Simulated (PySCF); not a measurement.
# C₃H₇BF₂: spin-spin couplings at several levels of theory, part 2 of 4

PySCF 2.14.0. Atoms count from 0. The steps go on from the part before.

## 5. J couplings: PBE/pcJ-1

The job: settings as JSON, then the geometry in Å.

```
{"job": {"kind": "j", "xc": "PBE", "basis": "pcJ-1"}, "charge": 0, "multiplicity": 1}
C     -0.317168     1.370436     0.180988
C     -0.010193    -0.004889    -0.424692
B      1.508629    -0.339164    -0.190101
F      2.397610    -0.118656    -1.145558
C     -0.878673    -1.077259     0.199427
F     -0.482672    -2.317353    -0.251260
H      0.241277     2.169654    -0.327898
H     -1.389077     1.613393     0.095331
H     -0.055985     1.410271     1.251407
H     -0.209420     0.025717    -1.510129
H      1.932769    -0.744194     0.872209
H     -0.786055    -1.063652     1.300422
H     -1.944081    -0.939869    -0.057256
```

Level: PBE/pcJ-1 indirect spin-spin coupling, non-relativistic, gas phase.

Output:

```text
coarse grid: 10856 points
cycle   1  E = -342.5742777552  dE =  3.113e-01  |g| = 6.949e-01  |ddm| = 2.748e+00
cycle   2  E = -342.4102078374  dE =  1.641e-01  |g| = 1.225e+00  |ddm| = 1.569e+00
cycle   3  E = -342.6603710228  dE = -2.502e-01  |g| = 1.496e-01  |ddm| = 1.022e+00
cycle   4  E = -342.6637260200  dE = -3.355e-03  |g| = 7.780e-02  |ddm| = 1.519e-01
cycle   5  E = -342.6648894743  dE = -1.163e-03  |g| = 1.046e-02  |ddm| = 5.869e-02
cycle   6  E = -342.6649096645  dE = -2.019e-05  |g| = 4.748e-03  |ddm| = 1.151e-02
cycle   7  E = -342.6649141434  dE = -4.479e-06  |g| = 9.191e-04  |ddm| = 3.597e-03
final grid: 105648 points
cycle   8  E = -342.7264235034  dE = -2.184e-04  |g| = 1.450e-02  |ddm| = 2.830e-02
cycle   9  E = -342.7263238781  dE =  9.963e-05  |g| = 2.649e-02  |ddm| = 2.951e-02
cycle  10  E = -342.7264700698  dE = -1.462e-04  |g| = 2.783e-03  |ddm| = 1.934e-02
cycle  11  E = -342.7264712506  dE = -1.181e-06  |g| = 9.043e-04  |ddm| = 3.093e-03
cycle  12  E = -342.7264713619  dE = -1.112e-07  |g| = 2.554e-04  |ddm| = 6.476e-04
cycle  13  E = -342.7264713734  dE = -1.153e-08  |g| = 8.779e-05  |ddm| = 2.171e-04
cycle  14  E = -342.7264713745  dE = -1.116e-09  |g| = 2.343e-05  |ddm| = 7.634e-05
cycle  15  E = -342.7264713746  dE = -9.720e-11  |g| = 5.829e-06  |ddm| = 2.153e-05
converged SCF energy = -342.7264713746

Indirect spin-spin couplings (Hz)
  i      j    bonds     total        FC       PSO       DSO        SD
  0 C    1 C    1     24.545    24.472    -0.140     0.213         -
  0 C    2 B    2     -0.863    -0.759    -0.092     0.055    -0.066
  0 C    3 F    3      1.545     0.992     0.840    -0.122    -0.165
  0 C    4 C    2      2.184     2.256    -0.106     0.035         -
  0 C    5 F    3     11.363    13.897    -2.619    -0.311     0.396
  0 C    6 H    1    125.190   123.475     1.081     0.634         -
  0 C    7 H    1    124.921   123.183     1.094     0.644         -
  0 C    8 H    1    120.138   118.357     1.125     0.656         -
  0 C    9 H    2     -4.342    -4.434     0.205    -0.113         -
  0 C   10 H    3     -0.115    -0.118     0.070    -0.066         -
  0 C   11 H    3      1.732     1.686    -0.032     0.078         -
  0 C   12 H    3      0.823     0.820     0.011    -0.007         -
  1 C    2 B    1     53.918    55.154    -1.941     0.332     0.374
  1 C    3 F    2      8.172    14.830    -7.383    -0.011     0.736
  1 C    4 C    1     32.029    32.932    -1.175     0.272         -
  1 C    5 F    2     18.254    19.040    -1.739     0.012     0.942
  1 C    6 H    2     -0.649    -0.755     0.194    -0.088         -
  1 C    7 H    2     -3.879    -3.992     0.208    -0.095         -
  1 C    8 H    2     -1.635    -1.809     0.257    -0.084         -
  1 C    9 H    1    118.238   116.175     0.942     1.120         -
  1 C   10 H    2     16.162    16.354    -0.184    -0.008         -
  1 C   11 H    2     -0.054     0.017    -0.034    -0.037         -
  1 C   12 H    2     -1.224    -1.103    -0.053    -0.069         -
  2 B    3 F    1   -225.508  -147.793   -76.232     0.489    -1.971
  2 B    4 C    2     -1.307    -1.189    -0.119     0.078    -0.076
  2 B    5 F    3     11.247    10.772     0.625     0.242    -0.393
  2 B    6 H    3      1.476     1.408    -0.071     0.128     0.010
  2 B    7 H    3     10.735    10.640     0.520    -0.450     0.025
  2 B    8 H    3      3.073     3.083    -0.262     0.238     0.015
  2 B    9 H    2     -6.571    -6.474    -0.199     0.019     0.084
  2 B   10 H    1    149.601   149.521    -1.652     1.136     0.596
  2 B   11 H    3      3.228     3.424    -0.358     0.176    -0.014
  2 B   12 H    3     10.297    10.268     0.479    -0.472     0.022
  3 F    4 C    3      5.828     6.677     0.030    -0.215    -0.664
  3 F    5 F    4      6.039     1.810     5.747    -0.378    -1.140
  3 F    6 H    4      0.177    -0.440     0.210     0.144     0.263
  3 F    7 H    4      1.116     1.082     1.258    -1.216    -0.008
  3 F    8 H    4     -0.165    -0.234     0.777    -0.744     0.037
  3 F    9 H    3      9.769    12.351    -2.662     0.202    -0.122
  3 F   10 H    2     59.453    68.278    -8.218    -1.216     0.610
  3 F   11 H    4     -2.311    -0.844    -0.218    -1.061    -0.188
  3 F   12 H    4      5.471     5.694     0.985    -1.281     0.073
  4 C    5 F    1   -251.059  -299.803    26.379     0.703    21.663
  4 C    6 H    3     16.799    16.761     0.402    -0.364         -
  4 C    7 H    3      5.300     5.238    -0.084     0.147         -
  4 C    8 H    3      1.991     1.987    -0.083     0.087         -
  4 C    9 H    2     -4.768    -4.583    -0.201     0.016         -
  4 C   10 H    3      1.632     1.683    -0.152     0.100         -
  4 C   11 H    1    138.742   138.107    -0.441     1.075         -
  4 C   12 H    1    142.190   141.569    -0.429     1.051         -
  5 F    6 H    4      5.325     5.369     1.137    -1.328     0.148
  5 F    7 H    4     -1.832    -1.450     0.625    -1.108     0.100
  5 F    8 H    4     -2.170    -1.761     0.627    -1.035    -0.002
  5 F    9 H    3      3.935     2.610     1.746    -0.180    -0.241
  5 F   10 H    4      0.880     0.488     0.518     0.137    -0.263
  5 F   11 H    2     47.186    41.077    10.522    -1.180    -3.233
  5 F   12 H    2     51.320    45.042    10.760    -1.236    -3.246
  6 H    7 H    2    -13.450   -13.548     2.498    -2.401         -
  6 H    8 H    2    -12.727   -12.832     2.478    -2.373         -
  6 H    9 H    3      4.179     4.227     0.081    -0.129         -
  6 H   11 H    4     -0.407    -0.375     1.456    -1.488         -
  6 H   12 H    4     -0.533    -0.479     1.322    -1.376         -
  7 H    8 H    2    -12.576   -12.683     2.440    -2.333         -
  7 H    9 H    3      4.370     4.444     0.333    -0.406         -
  7 H   10 H    4     -0.842    -0.799     1.281    -1.324         -
  7 H   11 H    4     -0.243    -0.196     0.091    -0.138         -
  7 H   12 H    4      0.159     0.100    -1.185     1.244         -
  8 H    9 H    3     15.546    15.575     2.601    -2.631         -
  8 H   12 H    4     -0.211    -0.133     0.659    -0.736         -
  9 H   10 H    3      3.415     3.518     1.840    -1.943         -
  9 H   11 H    3     12.668    12.779     2.574    -2.685         -
  9 H   12 H    3      6.218     6.264    -0.084     0.039         -
 10 H   12 H    4     -0.456    -0.379     1.433    -1.511         -
 11 H   12 H    2     -8.346    -8.399     1.922    -1.868         -
```

Run time: 30 s. Hardware: 1 thread of Arm Neoverse V1, shared host; peak memory 0.82 GiB.

In short: J(C4,F5) -251.1 Hz, J(B2,F3) -225.5 Hz, J(B2,H10) 149.6 Hz (means over like pairs).

## 6. Indirect couplings: KT2/pcJ-1

Settings changed since step 5:

```diff
@@ -1,2 +1,2 @@
-{"job": {"kind": "j", "xc": "PBE", "basis": "pcJ-1"}, "charge": 0, "multiplicity": 1}
+{"job": {"kind": "j", "xc": "KT2", "basis": "pcJ-1"}, "charge": 0, "multiplicity": 1}
 C     -0.317168     1.370436     0.180988
```

Method: KT2/pcJ-1 indirect spin-spin coupling, non-relativistic, gas phase.

Output:

```text
coarse grid: 10856 points
cycle   1  E = -348.0791187156  dE =  3.598e-01  |g| = 8.808e-01  |ddm| = 2.727e+00
cycle   2  E = -347.7704166021  dE =  3.087e-01  |g| = 1.652e+00  |ddm| = 2.031e+00
cycle   3  E = -348.1955636636  dE = -4.251e-01  |g| = 2.084e-01  |ddm| = 1.477e+00
cycle   4  E = -348.2039210780  dE = -8.357e-03  |g| = 7.061e-02  |ddm| = 1.972e-01
cycle   5  E = -348.2049258938  dE = -1.005e-03  |g| = 1.341e-02  |ddm| = 5.870e-02
cycle   6  E = -348.2049527417  dE = -2.685e-05  |g| = 7.176e-03  |ddm| = 1.401e-02
cycle   7  E = -348.2049616524  dE = -8.911e-06  |g| = 1.626e-03  |ddm| = 5.228e-03
final grid: 105648 points
cycle   8  E = -348.2914768363  dE = -7.087e-04  |g| = 4.434e-02  |ddm| = 4.368e-02
cycle   9  E = -348.2906409150  dE =  8.359e-04  |g| = 8.457e-02  |ddm| = 7.622e-02
cycle  10  E = -348.2917511466  dE = -1.110e-03  |g| = 3.908e-03  |ddm| = 5.616e-02
cycle  11  E = -348.2917531667  dE = -2.020e-06  |g| = 1.956e-03  |ddm| = 4.311e-03
cycle  12  E = -348.2917538248  dE = -6.581e-07  |g| = 4.472e-04  |ddm| = 1.466e-03
cycle  13  E = -348.2917538599  dE = -3.508e-08  |g| = 1.027e-04  |ddm| = 4.459e-04
cycle  14  E = -348.2917538616  dE = -1.722e-09  |g| = 3.452e-05  |ddm| = 9.015e-05
cycle  15  E = -348.2917538619  dE = -2.815e-10  |g| = 6.084e-06  |ddm| = 3.986e-05
converged SCF energy = -348.2917538619

Indirect spin-spin couplings (Hz)
  i      j    bonds     total        FC       PSO       DSO        SD
  0 C    1 C    1     17.016    16.933    -0.130     0.213         -
  0 C    2 B    2     -0.767    -0.681    -0.076     0.055    -0.064
  0 C    3 F    3      1.294     0.697     0.895    -0.122    -0.176
  0 C    4 C    2      1.519     1.584    -0.100     0.035         -
  0 C    5 F    3      7.725    10.213    -2.666    -0.311     0.489
  0 C    6 H    1    132.513   130.890     1.002     0.620         -
  0 C    7 H    1    131.532   129.881     1.020     0.631         -
  0 C    8 H    1    125.567   123.868     1.058     0.642         -
  0 C    9 H    2     -4.887    -4.973     0.201    -0.115         -
  0 C   10 H    3     -0.605    -0.611     0.073    -0.067         -
  0 C   11 H    3      1.712     1.665    -0.030     0.077         -
  0 C   12 H    3      0.689     0.685     0.012    -0.008         -
  1 C    2 B    1     43.946    45.010    -1.778     0.332     0.383
  1 C    3 F    2      1.602     7.782    -7.141    -0.012     0.973
  1 C    4 C    1     23.447    24.283    -1.107     0.271         -
  1 C    5 F    2     11.334    11.997    -1.783     0.011     1.109
  1 C    6 H    2     -0.763    -0.860     0.187    -0.090         -
  1 C    7 H    2     -4.614    -4.720     0.203    -0.097         -
  1 C    8 H    2     -2.001    -2.164     0.250    -0.086         -
  1 C    9 H    1    123.315   121.338     0.871     1.107         -
  1 C   10 H    2     19.446    19.632    -0.177    -0.009         -
  1 C   11 H    2      0.063     0.139    -0.036    -0.040         -
  1 C   12 H    2     -1.325    -1.199    -0.056    -0.071         -
  2 B    3 F    1   -250.612  -178.954   -70.486     0.489    -1.661
  2 B    4 C    2     -1.284    -1.174    -0.115     0.078    -0.073
  2 B    5 F    3      9.474     9.064     0.572     0.241    -0.403
  2 B    6 H    3      1.424     1.359    -0.074     0.127     0.012
  2 B    7 H    3     11.761    11.677     0.517    -0.451     0.018
  2 B    8 H    3      3.132     3.136    -0.258     0.237     0.017
  2 B    9 H    2     -7.476    -7.399    -0.177     0.018     0.082
  2 B   10 H    1    156.900   156.881    -1.586     1.124     0.481
  2 B   11 H    3      3.259     3.439    -0.341     0.174    -0.014
  2 B   12 H    3     11.516    11.493     0.479    -0.473     0.017
  3 F    4 C    3      4.653     5.567     0.024    -0.215    -0.723
  3 F    5 F    4      5.316     1.424     5.451    -0.380    -1.179
  3 F    7 H    4      0.976     0.917     1.305    -1.219    -0.027
  3 F    8 H    4     -0.246    -0.346     0.804    -0.748     0.043
  3 F    9 H    3      9.248    11.762    -2.539     0.197    -0.172
  3 F   10 H    2     63.980    72.734    -7.889    -1.228     0.363
  3 F   11 H    4     -2.753    -1.337    -0.135    -1.063    -0.217
  3 F   12 H    4      6.258     6.437     1.024    -1.284     0.081
  4 C    5 F    1   -248.572  -296.178    24.574     0.704    22.328
  4 C    6 H    3     19.521    19.483     0.403    -0.364         -
  4 C    7 H    3      5.489     5.429    -0.086     0.146         -
  4 C    8 H    3      1.822     1.817    -0.081     0.086         -
  4 C    9 H    2     -5.535    -5.356    -0.194     0.014         -
  4 C   10 H    3      1.412     1.462    -0.149     0.100         -
  4 C   11 H    1    146.421   145.814    -0.453     1.061         -
  4 C   12 H    1    151.052   150.464    -0.448     1.036         -
  5 F    6 H    4      5.727     5.738     1.139    -1.331     0.181
  5 F    7 H    4     -2.523    -2.169     0.680    -1.110     0.076
  5 F    8 H    4     -2.858    -2.451     0.659    -1.037    -0.028
  5 F    9 H    3      3.040     1.818     1.692    -0.186    -0.283
  5 F   10 H    4      0.375     0.003     0.512     0.133    -0.273
  5 F   11 H    2     47.775    42.521    10.224    -1.193    -3.776
  5 F   12 H    2     52.422    47.013    10.450    -1.250    -3.792
  6 H    7 H    2    -18.417   -18.506     2.519    -2.430         -
  6 H    8 H    2    -17.568   -17.665     2.499    -2.401         -
  6 H    9 H    3      5.064     5.114     0.091    -0.140         -
  6 H   11 H    4     -0.884    -0.850     1.459    -1.493         -
  6 H   12 H    4     -0.931    -0.875     1.325    -1.381         -
  7 H    8 H    2    -17.147   -17.246     2.460    -2.361         -
  7 H    9 H    3      5.312     5.387     0.341    -0.417         -
  7 H   10 H    4     -1.473    -1.428     1.283    -1.328         -
  7 H   11 H    4     -0.475    -0.426     0.096    -0.144         -
  8 H    9 H    3     20.061    20.096     2.604    -2.640         -
  8 H   10 H    4     -0.431    -0.461    -0.655     0.685         -
  8 H   11 H    4     -0.439    -0.510    -1.331     1.402         -
  8 H   12 H    4     -0.343    -0.264     0.663    -0.742         -
  9 H   10 H    3      4.084     4.188     1.847    -1.950         -
  9 H   11 H    3     16.379    16.495     2.578    -2.694         -
  9 H   12 H    3      7.606     7.654    -0.076     0.028         -
 10 H   11 H    4     -0.337    -0.382    -1.015     1.060         -
 10 H   12 H    4     -0.812    -0.732     1.435    -1.515         -
 11 H   12 H    2    -11.881   -11.929     1.943    -1.895         -
```

Run time: 30 s. Hardware: 1 thread of Arm Neoverse V1, shared host; peak memory 0.82 GiB.

This run: J(B2,F3) -250.6 Hz, J(C4,F5) -248.6 Hz, J(B2,H10) 156.9 Hz (means over like pairs).

## 7. J couplings: PBE0/pcJ-1

Settings changed since step 6:

```diff
@@ -1,2 +1,2 @@
-{"job": {"kind": "j", "xc": "KT2", "basis": "pcJ-1"}, "charge": 0, "multiplicity": 1}
+{"job": {"kind": "j", "xc": "PBE0", "basis": "pcJ-1"}, "charge": 0, "multiplicity": 1}
 C     -0.317168     1.370436     0.180988
```

Level: PBE0/pcJ-1 indirect spin-spin coupling, non-relativistic, gas phase.

Output:

```text
coarse grid: 10856 points
cycle   1  E = -342.6396565366  dE =  4.091e-01  |g| = 6.205e-01  |ddm| = 2.692e+00
cycle   2  E = -342.5897518625  dE =  4.990e-02  |g| = 8.819e-01  |ddm| = 9.825e-01
cycle   3  E = -342.7038671212  dE = -1.141e-01  |g| = 7.171e-02  |ddm| = 5.827e-01
cycle   4  E = -342.7045650988  dE = -6.980e-04  |g| = 4.117e-02  |ddm| = 7.268e-02
cycle   5  E = -342.7049209545  dE = -3.559e-04  |g| = 4.464e-03  |ddm| = 3.086e-02
cycle   6  E = -342.7049238429  dE = -2.888e-06  |g| = 1.995e-03  |ddm| = 3.766e-03
final grid: 105648 points
cycle   7  E = -342.7500385163  dE = -1.412e-04  |g| = 6.116e-03  |ddm| = 1.927e-02
cycle   8  E = -342.7500347741  dE =  3.742e-06  |g| = 7.348e-03  |ddm| = 1.012e-02
cycle   9  E = -342.7500474857  dE = -1.271e-05  |g| = 8.911e-04  |ddm| = 5.512e-03
cycle  10  E = -342.7500475717  dE = -8.601e-08  |g| = 4.671e-04  |ddm| = 9.617e-04
cycle  11  E = -342.7500476010  dE = -2.933e-08  |g| = 6.444e-05  |ddm| = 2.798e-04
cycle  12  E = -342.7500476019  dE = -8.333e-10  |g| = 1.714e-05  |ddm| = 5.520e-05
converged SCF energy = -342.7500476019

Indirect spin-spin couplings (Hz)
  i      j    bonds     total        FC       PSO       DSO        SD
  0 C    1 C    1     28.672    28.570    -0.111     0.213         -
  0 C    2 B    2     -1.639    -1.547    -0.084     0.055    -0.063
  0 C    3 F    3      2.105     1.629     0.754    -0.122    -0.155
  0 C    4 C    2      1.358     1.423    -0.099     0.035         -
  0 C    5 F    3     13.395    15.572    -2.305    -0.311     0.438
  0 C    6 H    1    129.281   127.599     1.054     0.628         -
  0 C    7 H    1    128.540   126.834     1.069     0.638         -
  0 C    8 H    1    123.943   122.184     1.109     0.650         -
  0 C    9 H    2     -5.700    -5.793     0.207    -0.115         -
  0 C   10 H    3     -0.201    -0.205     0.071    -0.067         -
  0 C   11 H    3      1.734     1.687    -0.030     0.077         -
  0 C   12 H    3      0.888     0.882     0.014    -0.008         -
  1 C    2 B    1     57.888    58.985    -1.848     0.330     0.420
  1 C    3 F    2     12.932    18.822    -6.715    -0.011     0.836
  1 C    4 C    1     36.965    37.778    -1.084     0.271         -
  1 C    5 F    2     22.720    23.085    -1.326     0.011     0.950
  1 C    6 H    2     -1.803    -1.912     0.198    -0.090         -
  1 C    7 H    2     -4.849    -4.960     0.208    -0.097         -
  1 C    8 H    2     -2.690    -2.855     0.251    -0.086         -
  1 C    9 H    1    122.087   120.065     0.908     1.114         -
  1 C   10 H    2     15.871    16.052    -0.171    -0.009         -
  1 C   11 H    2     -1.292    -1.228    -0.024    -0.040         -
  1 C   12 H    2     -2.320    -2.213    -0.037    -0.070         -
  2 B    3 F    1   -185.244  -111.508   -71.771     0.487    -2.452
  2 B    4 C    2     -2.154    -2.043    -0.117     0.077    -0.072
  2 B    5 F    3      9.817     9.399     0.541     0.242    -0.364
  2 B    6 H    3      1.570     1.503    -0.069     0.128     0.010
  2 B    7 H    3     10.720    10.628     0.520    -0.451     0.023
  2 B    8 H    3      3.173     3.177    -0.257     0.238     0.015
  2 B    9 H    2     -8.061    -7.987    -0.176     0.016     0.087
  2 B   10 H    1    151.526   151.477    -1.610     1.122     0.537
  2 B   11 H    3      3.225     3.415    -0.351     0.174    -0.014
  2 B   12 H    3     10.349    10.323     0.479    -0.473     0.019
  3 F    4 C    3      6.181     6.970     0.028    -0.214    -0.601
  3 F    5 F    4      4.928     1.491     4.843    -0.378    -1.029
  3 F    7 H    4      1.346     1.296     1.267    -1.217    -0.000
  3 F    8 H    4     -0.208    -0.316     0.832    -0.745     0.020
  3 F    9 H    3      9.472    11.891    -2.466     0.199    -0.152
  3 F   10 H    2     60.922    68.991    -7.324    -1.220     0.475
  3 F   11 H    4     -2.185    -0.881    -0.085    -1.061    -0.158
  3 F   12 H    4      5.066     5.240     1.043    -1.282     0.066
  4 C    5 F    1   -222.697  -273.512    28.047     0.703    22.066
  4 C    6 H    3     16.502    16.463     0.403    -0.364         -
  4 C    7 H    3      5.175     5.110    -0.081     0.146         -
  4 C    8 H    3      2.035     2.027    -0.079     0.086         -
  4 C    9 H    2     -6.219    -6.049    -0.183     0.014         -
  4 C   10 H    3      1.486     1.534    -0.148     0.100         -
  4 C   11 H    1    144.203   143.562    -0.422     1.064         -
  4 C   12 H    1    147.827   147.205    -0.416     1.039         -
  5 F    6 H    4      5.065     5.046     1.221    -1.330     0.127
  5 F    7 H    4     -2.025    -1.691     0.669    -1.109     0.106
  5 F    8 H    4     -2.210    -1.884     0.704    -1.036     0.006
  5 F    9 H    3      3.380     2.101     1.751    -0.184    -0.288
  5 F   10 H    4      0.943     0.551     0.517     0.135    -0.259
  5 F   11 H    2     50.814    45.129    10.326    -1.189    -3.453
  5 F   12 H    2     54.261    48.400    10.571    -1.245    -3.465
  6 H    7 H    2    -15.630   -15.706     2.494    -2.418         -
  6 H    8 H    2    -14.869   -14.953     2.474    -2.390         -
  6 H    9 H    3      4.383     4.438     0.082    -0.137         -
  6 H   11 H    4     -0.479    -0.444     1.457    -1.491         -
  6 H   12 H    4     -0.612    -0.556     1.323    -1.380         -
  7 H    8 H    2    -14.654   -14.739     2.436    -2.350         -
  7 H    9 H    3      4.453     4.534     0.333    -0.414         -
  7 H   10 H    4     -0.807    -0.761     1.281    -1.327         -
  7 H   11 H    4     -0.303    -0.252     0.091    -0.142         -
  8 H    9 H    3     15.824    15.859     2.603    -2.637         -
  8 H   10 H    4     -0.173    -0.204    -0.655     0.685         -
  8 H   11 H    4     -0.201    -0.274    -1.329     1.403         -
  8 H   12 H    4     -0.259    -0.177     0.658    -0.741         -
  9 H   10 H    3      3.676     3.780     1.843    -1.947         -
  9 H   11 H    3     13.140    13.252     2.580    -2.692         -
  9 H   12 H    3      6.433     6.482    -0.079     0.030         -
 10 H   12 H    4     -0.461    -0.381     1.435    -1.514         -
 11 H   12 H    2    -10.426   -10.470     1.936    -1.892         -
```

Run time: 35 s. Hardware: 1 thread of Arm Neoverse V1, shared host; peak memory 0.91 GiB.

Key values: J(C4,F5) -222.7 Hz, J(B2,F3) -185.2 Hz, J(B2,H10) 151.5 Hz (means over like pairs).

(Continued in part 3 of 4.)
